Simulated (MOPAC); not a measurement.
# CH4ClFSeSi (SMILES C[Si](F)(Cl)[SeH]): PM6

Aim: the adiabatic ionisation energy of CH4ClFSeSi at PM6, from 2 runs. 

Program for the calculation: MOPAC 23.2.5.

1 further run of the same task is left out (set aside as unsound or not needed).

### 1 The molecule

The species is CH4ClFSeSi (9 atoms), meant as a singlet with charge 0. As SMILES, `C[Si](F)(Cl)[SeH]`. All atoms were displaced at random from a relaxed shape. The run starts from this shape.

Bond lengths: C1–Si2 1.826 Å, Si2–F3 1.627 Å, Si2–Cl4 2.053 Å, Si2–Se5 2.251 Å, C1–H6 1.080 Å, C1–H7 1.104 Å, C1–H8 1.104 Å, Se5–H9 1.465 Å. Some angles: C1–Si2–F3 108.0°, C1–Si2–Cl4 111.1°, C1–Si2–Se5 116.0°, F3–Si2–Cl4 106.0°, F3–Si2–Se5 110.2°, Cl4–Si2–Se5 105.2°, Si2–C1–H6 111.8°, Si2–C1–H7 110.1°, Si2–C1–H8 109.3°, Si2–Se5–H9 91.3°.

### 2 A structure relaxation at PM6

calc.mop reads:

```
PM6 GNORM=0.05 MULLIK DISP BONDS CYCLES=300 AUX(PRECISION=6) T=10M THREADS=1


C -0.728106 1 -0.949090 1 -0.109212 1
Si 0.658769 1 0.231035 1 -0.240229 1
F 1.910704 1 -0.368803 1 0.608688 1
Cl 1.312918 1 0.389035 1 -2.179743 1
Se 0.222196 1 2.342303 1 0.408321 1
H -0.444190 1 -1.939552 1 -0.432722 1
H -1.073667 1 -1.014816 1 0.936895 1
H -1.572800 1 -0.587711 1 -0.721728 1
H -0.220094 1 1.881428 1 1.727072 1
```

Run with:

```
$ mopac calc.mop
```

calc.out:

```text
MOPAC v23.2.5
PM6 CALCULATION RESULTS
[...]
 *  GNORM      - EXIT WHEN GRADIENT NORM DROPS BELOW 0.050
[...]
           Empirical Formula: C H4 Si F Cl Se  =     9 atoms
      MOLECULAR POINT GROUP   :   C1
[...]
 CYCLE:     1 TIME:   0.016 TIME LEFT: 10.00M  GRAD.:    47.296 HEAT: -159.0952
[...]
 CYCLE:    45 TIME:   0.008 TIME LEFT: 10.00M  GRAD.:     0.045 HEAT: -162.0869
[...]
     SCF FIELD WAS ACHIEVED
[...]
                              SUM =       -162.08686 KCAL/MOL = FINAL HEAT OF FORMATION
          TOTAL ENERGY            =      -1121.56686 EV
          ELECTRONIC ENERGY       =      -3099.95205 EV
          CORE-CORE REPULSION     =       1978.38520 EV
          COSMO AREA              =        140.38 SQUARE ANGSTROMS
          COSMO VOLUME            =        136.22 CUBIC ANGSTROMS
          GRADIENT NORM           =          0.04480          =       0.01493 PER ATOM
          IONIZATION POTENTIAL    =          9.371469 EV
          HOMO LUMO ENERGIES (EV) =         -9.371 -0.360
          NO. OF FILLED LEVELS    =         16
          MOLECULAR WEIGHT        =        177.5395         POINT GROUP:  C1
[...]
                             CARTESIAN COORDINATES
   1    C       -0.714437286    -0.890186111    -0.101315068
   2   Si        0.658769685     0.319812067    -0.272484420
   3    F        1.857953076    -0.293413201     0.576846296
   4   Cl        1.332312011     0.282595028    -2.169685151
   5   Se        0.220206044     2.330528816     0.443887081
   6    H       -0.406139025    -1.868748081    -0.519383278
   7    H       -1.029160239    -1.084200402     0.935987912
   8    H       -1.606584112    -0.569505724    -0.667955294
   9    H       -0.184443317     1.598011247     1.667670632
           Empirical Formula: C H4 Si F Cl Se  =     9 atoms
      MOLECULAR POINT GROUP   :   C1
[...]
              NET ATOMIC CHARGES AND DIPOLE CONTRIBUTIONS
  ATOM NO.   TYPE          CHARGE      No. of ELECS.   s-Pop       p-Pop       d-Pop
    1          C          -0.724068        4.7241     1.08512     3.63895
    2         Si           0.541149        3.4589     1.04457     1.34243     1.07185
    3          F          -0.315125        7.3151     1.93221     5.38291
    4         Cl          -0.148743        7.1487     1.99201     5.15430     0.00243
    5         Se          -0.057785        6.0578     1.99108     4.06670
    6          H           0.201032        0.7990     0.79897
    7          H           0.187992        0.8120     0.81201
    8          H           0.195145        0.8049     0.80486
    9          H           0.120403        0.8796     0.87960
 DIPOLE           X         Y         Z       TOTAL
 POINT-CHG.    -2.562     1.129     0.880     2.935
 HYBRID         0.023    -1.114     0.392     1.181
 SUM           -2.540     0.015     1.272     2.840
[...]
 * JOB ENDED NORMALLY *
[...]
```

Run time: 0.32 s. Hardware: 1 thread of Arm Neoverse N1, shared host.

Step by step:

```csv
step,energy from the first frame kept (eV),largest force (eV/Å)
0,0.0000,1.1803
2,-0.0185,1.4094
4,-0.0761,0.4879
6,-0.0898,0.3573
8,-0.1094,0.2080
10,-0.1225,0.1429
12,-0.1276,0.0753
14,-0.1288,0.0388
16,-0.1292,0.0334
18,-0.1293,0.0170
20,-0.1294,0.0072
22,-0.1294,0.0076
24,-0.1295,0.0098
26,-0.1295,0.0059
28,-0.1295,0.0081
30,-0.1296,0.0061
32,-0.1296,0.0106
34,-0.1296,0.0084
36,-0.1297,0.0095
38,-0.1297,0.0027
40,-0.1297,0.0033
42,-0.1297,0.0048
44,-0.1297,0.0011
```

After the run. Bond lengths: C1–Si2 1.838 Å, Si2–F3 1.592 Å, Si2–Cl4 2.014 Å, Si2–Se5 2.179 Å, C1–H6 1.108 Å, C1–H7 1.101 Å, C1–H8 1.104 Å, Se5–H9 1.483 Å. Some angles: C1–Si2–F3 105.0°, C1–Si2–Cl4 109.0°, C1–Si2–Se5 115.2°, F3–Si2–Cl4 104.1°, F3–Si2–Se5 109.4°, Cl4–Si2–Se5 113.2°, Si2–C1–H6 109.8°, Si2–C1–H7 114.7°, Si2–C1–H8 111.4°, Si2–Se5–H9 82.6°.

### 3 The doublet cation: a geometry optimisation at PM6

mol.mop reads:

```
CYCLES=300 UHF GNORM=0.05 DISP DOUBLET CHARGE=1 PM6 AUX(PRECISION=9) THREADS=1
CH4ClFSeSi charge 1

C     -0.714437 +1    -0.890186 +1    -0.101315 +1
Si     0.658770 +1     0.319812 +1    -0.272484 +1
F      1.857953 +1    -0.293413 +1     0.576846 +1
Cl     1.332312 +1     0.282595 +1    -2.169685 +1
Se     0.220206 +1     2.330529 +1     0.443887 +1
H     -0.406139 +1    -1.868748 +1    -0.519383 +1
H     -1.029160 +1    -1.084200 +1     0.935988 +1
H     -1.606584 +1    -0.569506 +1    -0.667955 +1
H     -0.184443 +1     1.598011 +1     1.667671 +1
```

Run with:

```
$ mopac mol.mop
```

mol.out:

```text
MOPAC v23.2.5
PM6 CALCULATION RESULTS
[...]
 *  GNORM      - EXIT WHEN GRADIENT NORM DROPS BELOW 0.050
[...]
           Empirical Formula: C H4 Si F Cl Se  =     9 atoms
      MOLECULAR POINT GROUP   :   C1
[...]
 CYCLE:     1 TIME:   0.016 TIME LEFT:  2.00D  GRAD.:   107.093 HEAT:  47.16869
[...]
 CYCLE:    98 TIME:   0.008 TIME LEFT:  2.00D  GRAD.:     0.011 HEAT:  38.16853
[...]
     SCF FIELD WAS ACHIEVED
[...]
                              SUM =         38.16853 KCAL/MOL = FINAL HEAT OF FORMATION
          TOTAL ENERGY            =      -1112.88296 EV
          ELECTRONIC ENERGY       =      -3069.32182 EV
          CORE-CORE REPULSION     =       1956.43886 EV
          COSMO AREA              =        141.58 SQUARE ANGSTROMS
          COSMO VOLUME            =        137.20 CUBIC ANGSTROMS
          GRADIENT NORM           =          0.01079          =       0.00360 PER ATOM
          IONIZATION POTENTIAL    =         14.887491 EV
          ALPHA SOMO LUMO (EV)    =        -15.249 -5.241
          BETA  SOMO LUMO (EV)    =        -14.887 -8.043
          NO. OF ALPHA ELECTRONS  =         16
          NO. OF BETA  ELECTRONS  =         15
          MOLECULAR WEIGHT        =        177.5395         POINT GROUP:  C1
[...]
                             CARTESIAN COORDINATES
   1    C       -0.776355752    -0.947017681    -0.156618337
   2   Si        0.647836380     0.137578555    -0.324406621
   3    F        1.805211096    -0.297507475     0.645345088
   4   Cl        1.409516176     0.388650764    -2.122928088
   5   Se        0.098536503     2.338855850     0.472923294
   6    H       -0.515874902    -1.978003619    -0.507573356
   7    H       -1.148074120    -1.102908626     0.877756310
   8    H       -1.651240390    -0.648399743    -0.771809177
   9    H        1.208327825     2.278097269     1.451239994
           Empirical Formula: C H4 Si F Cl Se  =     9 atoms
      MOLECULAR POINT GROUP   :   C1
[...]
              NET ATOMIC CHARGES AND DIPOLE CONTRIBUTIONS
  ATOM NO.   TYPE          CHARGE      No. of ELECS.   s-Pop       p-Pop       d-Pop
    1          C          -0.777176        4.7772     1.09022     3.68696
    2         Si           0.781213        3.2188     0.99909     1.20728     1.01242
    3          F          -0.295504        7.2955     1.92908     5.36642
    4         Cl          -0.018420        7.0184     1.99247     5.02329     0.00266
    5         Se           0.488542        5.5115     1.98935     3.52210
    6          H           0.240660        0.7593     0.75934
    7          H           0.224749        0.7753     0.77525
    8          H           0.223835        0.7762     0.77617
    9          H           0.132102        0.8679     0.86790
 DIPOLE           X         Y         Z       TOTAL
 POINT-CHG.    -2.644     2.226     1.164     3.647
 HYBRID         0.287    -0.677     0.640     0.975
 SUM           -2.356     1.548     1.804     3.347
[...]
                    (S**2)  =    0.758706
[...]
 * JOB ENDED NORMALLY *
[...]
```

Run time: 0.9 s. Hardware: 1 thread of Arm Neoverse N1, shared host.

Steps, from the record of the run:

```csv
step,energy from the first frame kept (eV),largest force (eV/Å)
0,0.0000,3.8398
4,-0.3383,0.2339
8,-0.3609,0.2160
12,-0.3685,0.0685
16,-0.3706,0.0366
20,-0.3713,0.0398
24,-0.3758,0.1678
28,-0.3787,0.0607
32,-0.3812,0.0330
36,-0.3836,0.0422
40,-0.3853,0.0546
44,-0.3869,0.0250
48,-0.3873,0.0349
52,-0.3877,0.1342
56,-0.3883,0.0216
60,-0.3894,0.0499
64,-0.3898,0.0613
68,-0.3899,0.0393
72,-0.3902,0.0218
76,-0.3902,0.0037
80,-0.3902,0.0027
84,-0.3902,0.0092
88,-0.3902,0.0010
92,-0.3903,0.0107
96,-0.3903,0.0035
97,-0.3903,0.0003
```

After the run. Bond lengths: C1–Si2 1.798 Å, Si2–F3 1.571 Å, Si2–Cl4 1.969 Å, Si2–Se5 2.405 Å, C1–H6 1.120 Å, C1–H7 1.110 Å, C1–H8 1.110 Å, Se5–H9 1.481 Å. Some angles: C1–Si2–F3 111.0°, C1–Si2–Cl4 117.9°, C1–Si2–Se5 109.9°, F3–Si2–Cl4 108.3°, F3–Si2–Se5 102.5°, Cl4–Si2–Se5 105.9°, Si2–C1–H6 110.0°, Si2–C1–H7 115.9°, Si2–C1–H8 114.2°, Si2–Se5–H9 90.6°.

### 4 What came out

Level: PM6.

```
                                                               quantity            value
                                    run 1, PM6: total energy at the end     -41.21682 Eh
                                              run 1, PM6: dipole moment           2.84 D
                                                run 1, PM6: HOMO energy         -9.37 eV
                                                run 1, PM6: LUMO energy         -0.36 eV
                                              run 1, PM6: HOMO–LUMO gap          9.01 eV
                                          run 1, PM6: heat of formation  -162.1 kcal/mol
                                doublet cation: total energy at the end     -40.89769 Eh
                             doublet cation: HOMO energy (over α and β)        -14.89 eV
                             doublet cation: LUMO energy (over α and β)         -8.04 eV
                                      doublet cation: heat of formation    38.2 kcal/mol
                                                   doublet cation: ⟨S²⟩            0.759
adiabatic ionisation energy (to the doublet cation, no zero-point term)         8.684 eV
```

What this shows: The adiabatic ionisation energy (to the doublet cation, no zero-point term) is 8.68 eV (200 kcal/mol). The optimisation (run 1, PM6) took 44 steps and changed the energy by -0.130 eV. The optimisation (doublet cation) took 97 steps and changed the energy by -0.390 eV.
